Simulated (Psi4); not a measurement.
# CH2BrCl (bromochloromethane): levels of theory compared

Aim: a comparison of 5 runs (B2PLYP/def2-SVPD, B3LYP/def2-SVPD, BHLYP/def2-SVPD, CAM-B3LYP/def2-SVPD, M06-2X/def2-SVPD) of CH2BrCl (bromochloromethane). 

The results are computed with Psi4 1.11.

2 further runs of the same task are left out: 2 that didn't finish.

### 1 The molecule

The species is CH2BrCl (5 atoms), meant as a singlet with charge 0. As SMILES, `ClCBr`. The C2–Br3 distance was set to 4.246 Å, away from the relaxed value. At this shape a bond of the SMILES string is far longer than usual.

Bond lengths: Cl1–C2 1.755 Å, C2–H4 1.085 Å, C2–H5 1.085 Å. Angles: Cl1–C2–H4 108.8°, Cl1–C2–H5 108.8°, H4–C2–H5 111.8°.

### 2 A single-point energy at B2PLYP/def2-SVPD (density fitting for correlation) (run 1)

Input file calc.inp:

```
memory 2200 MB

molecule {
  0 1
  Cl    -6.02737785     1.77683200    -1.86887489
  C     -2.97426073     1.57026603    -3.14912654
  Br     2.48017105    -1.13780410     2.07490039
  H     -2.37400813     3.44168071    -3.73165352
  H     -3.00521445     0.25758668    -4.72321171
  units bohr
  symmetry c1
}

set {
  basis                def2-SVPD
  puream               true
  e_convergence        1e-09
  d_convergence        1e-08
  scf_type             pk
  dft_radial_points    99
  dft_spherical_points 590
  num_frozen_docc      15
}

E, wfn = energy('b2plyp', return_wfn=True)
print_variables()
```

Launch:

```sh
$ psi4 calc.inp calc.out -n 1
```

calc.out:

```text
[...]
  Running in c1 symmetry.
[...]
  Nuclear repulsion =  139.259441007859607
[...]
  Multiplicity = 1
[...]
  Nalpha       = 30
  Nbeta        = 30
[...]
    Number of basis functions: 104
[...]
   @RKS iter   1: -3071.80536937432635   -1.62921e+00   1.28368e-02 DIIS/ADIIS
[...]
   @RKS iter  31: -3072.25710439202203   -1.18234e-11   5.47409e-09 DIIS
[...]
    Orbital Energies [Eh]
    ---------------------
    Doubly Occupied:
       1A   -485.759775     2A   -102.992671     3A    -63.540418
       4A    -57.180601     5A    -57.177692     6A    -57.177691
       7A    -10.818863     8A    -10.020327     9A     -9.122849
      10A     -7.666619    11A     -7.661215    12A     -7.658681
      13A     -6.865460    14A     -6.854719    15A     -6.854719
      16A     -2.825187    17A     -2.821985    18A     -2.821985
      19A     -2.812328    20A     -2.812328    21A     -1.062082
      22A     -0.826773    23A     -0.793135    24A     -0.613620
      25A     -0.571522    26A     -0.484889    27A     -0.443548
      28A     -0.301290    29A     -0.301289    30A     -0.283577
[...]
  @RKS Final Energy: -3072.25710439202203
   => Energetics <=
    Nuclear Repulsion Energy =            139.2594410078596070
    One-Electron Energy =               -4546.5869556016368733
    Two-Electron Energy =                1394.7676996946886447
    DFT Exchange-Correlation Energy =     -59.6972894929334004
    Empirical Dispersion Energy =           0.0000000000000000
    VV10 Nonlocal Energy =                  0.0000000000000000
    Total Energy =                      -3072.2571043920220291
[...]
 Multipole Moments:
 ------------------------------------------------------------------------------------
     Multipole            Electronic (a.u.)      Nuclear  (a.u.)        Total (a.u.)
 ------------------------------------------------------------------------------------
 L = 1.  Multiply by 2.5417464519 to convert [e a0] to [Debye]
 Dipole X            :         10.5108897          -12.5429998           -2.0321101
 Dipole Y            :         -4.8481921            5.8908752            1.0426831
 Dipole Z            :          8.8775698          -10.9322500           -2.0546802
 Magnitude           :                                                    3.0721931
[...]
```

Run time: 15 s. Hardware: 1 thread of Intel Xeon 6975P-C (Granite Rapids), shared host; peak memory 1.1 GiB.

### 3 Energy and forces at B3LYP/def2-SVPD (run 2)

Input file ch2brcl.xyz:

```xyz
5
CH2BrCl
Cl    -3.189551     0.940259    -0.988966
C     -1.573911     0.830949    -1.666446
Br     1.312450    -0.602100     1.097990
H     -1.256271     1.821259    -1.974706
H     -1.590291     0.136309    -2.499416
```

Input file calc.py:

```python
import psi4

psi4.set_memory(2200000000)
psi4.set_num_threads(1)
psi4.set_output_file('psi4.out', False)

with open('ch2brcl.xyz') as f:
    atoms = ''.join(f.readlines()[2:])
geom = psi4.geometry('0 1\n' + atoms + 'symmetry c1\nno_reorient\nno_com')

psi4.set_options({
    'reference': 'rks',
    'puream': True,
    'e_convergence': 1e-09,
    'd_convergence': 1e-08,
    'scf_type': 'pk',
    'dft_radial_points': 99,
    'dft_spherical_points': 590,
})

energy_value, wavefunction = psi4.gradient('b3lyp/def2-SVPD', return_wfn=True)
psi4.oeprop(wavefunction, 'WIBERG_LOWDIN_INDICES', 'MULLIKEN_CHARGES', 'DIPOLE', title='B3LYP')
print('gradient / Eh bohr^-1')
print(energy_value.np.round(6))
print(f'energy = {wavefunction.energy():.10f} Eh')
```

Launch:

```sh
$ python calc.py
```

psi4.out:

```text
[...]
  Running in c1 symmetry.
[...]
  Nuclear repulsion =  139.259440948824988
[...]
  Multiplicity = 1
[...]
  Nalpha       = 30
  Nbeta        = 30
[...]
    Number of basis functions: 104
[...]
   @RKS iter   1: -3072.49536327848409   -1.29036e+00   1.44005e-02 ADIIS/DIIS
[...]
   @RKS iter  53: -3073.08757832577385   -3.68345e-11   9.30596e-09 DIIS
[...]
  @RKS Final Energy: -3073.08757832577385
   => Energetics <=
    Nuclear Repulsion Energy =            139.2594409488249880
    One-Electron Energy =               -4546.2690227798084379
    Two-Electron Energy =                1434.9409702842415300
    DFT Exchange-Correlation Energy =    -101.0189667790314587
    Empirical Dispersion Energy =           0.0000000000000000
    VV10 Nonlocal Energy =                  0.0000000000000000
    Total Energy =                      -3073.0875783257738476
[...]
  -Total Gradient:
     Atom            X                  Y                   Z
    ------   -----------------  -----------------  -----------------
       1       -0.029262030358     0.005553607327     0.000794618671
       2        0.050354665800    -0.013319033406     0.010712948190
       3        0.007556448451    -0.003823641618     0.007468260807
       4       -0.016956022838    -0.007495643258    -0.013629036066
       5       -0.011686571903     0.019084877868    -0.005351458764
[...]
 Multipole Moments:
 ------------------------------------------------------------------------------------
     Multipole            Electronic (a.u.)      Nuclear  (a.u.)        Total (a.u.)
 ------------------------------------------------------------------------------------
 L = 1.  Multiply by 2.5417464519 to convert [e a0] to [Debye]
 Dipole X            :         37.1707235          -38.8842236           -1.7135001
 Dipole Y            :         -2.6244705            3.5038640            0.8793936
 Dipole Z            :        -15.2341573           13.5010160           -1.7331413
 Magnitude           :                                                    2.5909833
[...]
  Mulliken Charges: (a.u.)
   Center  Symbol    Alpha    Beta     Spin     Total
       1    CL     8.59737  8.59737  0.00000 -0.19473
       2     C     2.73204  2.73204  0.00000  0.53593
       3    BR    17.65848 17.65848  0.00000 -0.31697
       4     H     0.50606  0.50606  0.00000 -0.01211
       5     H     0.50606  0.50606  0.00000 -0.01211
   Total alpha = 30.00000, Total beta = 30.00000, Total charge =  0.00000
  Wiberg Bond Indices using Orthogonal Lowdin Orbitals:
[...]
```

On the terminal:

```text
gradient / Eh bohr^-1
[[-0.029262  0.005554  0.000795]
 [ 0.050355 -0.013319  0.010713]
 [ 0.007556 -0.003824  0.007468]
 [-0.016956 -0.007496 -0.013629]
 [-0.011687  0.019085 -0.005351]]
energy = -3073.0875783258 Eh
```

Wall time 31 s (1 thread of Intel Xeon 6975P-C (Granite Rapids), shared host); peak memory 1.1 GiB.

Runs 3 to 4 aren't shown in full; the table further down has their settings and results.

### 4 The energy at M06-2X/def2-SVPD (run 5)

Input file calc.py:

```python
import psi4

psi4.set_memory(2200000000)
psi4.set_num_threads(1)
psi4.set_output_file('ch2brcl.out', False)

m = psi4.geometry("""
0 1
Cl    -6.02737785     1.77683200    -1.86887489
C     -2.97426073     1.57026603    -3.14912654
Br     2.48017105    -1.13780410     2.07490039
H     -2.37400813     3.44168071    -3.73165352
H     -3.00521445     0.25758668    -4.72321171
units bohr
symmetry c1
no_reorient
no_com
""")

psi4.set_options({
    'puream': True,
    'e_convergence': 1e-09,
    'd_convergence': 1e-08,
    'scf_type': 'pk',
    'dft_radial_points': 99,
    'dft_spherical_points': 590,
})

energy_value, wavefunction = psi4.energy('m06-2x/def2-SVPD', molecule=m, return_wfn=True)
psi4.oeprop(wavefunction, 'LOWDIN_CHARGES', 'QUADRUPOLE', 'MULLIKEN_CHARGES')
print(f'm06-2x/def2-SVPD energy: {energy_value:.10f} Eh')
```

Launch:

```sh
$ python calc.py
```

ch2brcl.out:

```text
[...]
  Running in c1 symmetry.
[...]
  Nuclear repulsion =  139.259441007859607
[...]
  Multiplicity = 1
[...]
  Nalpha       = 30
  Nbeta        = 30
[...]
    Number of basis functions: 104
[...]
   @RKS iter   1: -3072.54321215223581   -1.59351e+00   1.31365e-02 ADIIS/DIIS
[...]
   @RKS iter  42: -3073.01678016275036   -5.36602e-11   1.81709e-09 DIIS
[...]
  @RKS Final Energy: -3073.01678016275036
   => Energetics <=
    Nuclear Repulsion Energy =            139.2594410078596070
    One-Electron Energy =               -4547.1537225569709335
    Two-Electron Energy =                1394.1293437923370675
    DFT Exchange-Correlation Energy =     -59.2518424059764470
    Empirical Dispersion Energy =           0.0000000000000000
    VV10 Nonlocal Energy =                  0.0000000000000000
    Total Energy =                      -3073.0167801627503650
[...]
 Multipole Moments:
 ------------------------------------------------------------------------------------
     Multipole            Electronic (a.u.)      Nuclear  (a.u.)        Total (a.u.)
 ------------------------------------------------------------------------------------
 L = 1.  Multiply by 2.5417464519 to convert [e a0] to [Debye]
 Dipole X            :         36.8823442          -38.8842237           -2.0018795
 Dipole Y            :         -2.4821703            3.5038641            1.0216938
 Dipole Z            :        -15.5075398           13.5010160           -2.0065237
 Magnitude           :                                                    3.0128918
 L = 2.  Multiply by 1.3450342976 to convert [e a0^2] to [Debye ang]
 Quadrupole XX       :       -925.7618837          900.6361088          -25.1257749
 Quadrupole XY       :        316.1255832         -317.7990156           -1.6734325
[...]
  Mulliken Charges: (a.u.)
   Center  Symbol    Alpha    Beta     Spin     Total
       1    CL     8.59901  8.59901  0.00000 -0.19803
       2     C     2.81384  2.81384  0.00000  0.37232
       3    BR    17.68624 17.68624  0.00000 -0.37247
       4     H     0.45045  0.45045  0.00000  0.09909
       5     H     0.45045  0.45045  0.00000  0.09909
   Total alpha = 30.00000, Total beta = 30.00000, Total charge = -0.00000
  Lowdin Charges: (a.u.)
   Center  Symbol    Alpha    Beta     Spin     Total
       1    CL     8.27359  8.27359  0.00000  0.45282
[...]
```

Standard output:

```text
m06-2x/def2-SVPD energy: -3073.0167801628 Eh
```

It took 47 s on 1 thread of Intel Xeon 6975P-C (Granite Rapids), shared host; peak memory 0.96 GiB.

### 5 Overview of the runs

| run | level | task | fitting correlation | energy (Eh) | HOMO energy (eV) | LUMO energy (eV) | HOMO–LUMO gap (eV) | wall time |
| --- | --- | --- | --- | --- | --- | --- | --- | --- |
| 1 | B2PLYP/def2-SVPD (density fitting for correlation) | energy | density fitting | -3072.464888 | -7.72 | -5.32 | 2.40 | 15 s |
| 2 | B3LYP/def2-SVPD | gradient | – | -3073.087578 | -7.11 | -6.22 | 0.89 | 31 s |
| 3 | BHLYP/def2-SVPD | energy | – | -3072.975821 | -7.86 | -5.58 | 2.27 | 19 s |
| 4 | CAM-B3LYP/def2-SVPD | energy | – | -3073.129459 | -8.21 | -5.44 | 2.77 | 26 s |
| 5 | M06-2X/def2-SVPD | energy | – | -3073.016780 | -8.05 | -5.70 | 2.35 | 47 s |

### 6 Summary of results

```
            quantity           value
 run 5: total energy  -3073.01678 Eh
run 5: dipole moment          7.66 D
  run 5: HOMO energy        -8.05 eV
  run 5: LUMO energy        -5.70 eV
run 5: HOMO–LUMO gap         2.35 eV
```

**Reading.** Over runs 2, 3, 4, 5 the dipole moment (its size) runs from 6.59 D (B3LYP/def2-SVPD) to 7.66 D (M06-2X/def2-SVPD). The HOMO–LUMO gap runs from 0.89 eV (B3LYP/def2-SVPD) to 2.77 eV (CAM-B3LYP/def2-SVPD). Totals of different functionals can't be ranked against each other. In runs 1, 2, 3, 4, 5 a closed-shell determinant meets a far-stretched bond, which it describes badly. All runs together took 2.3 min, the longest 47 s.
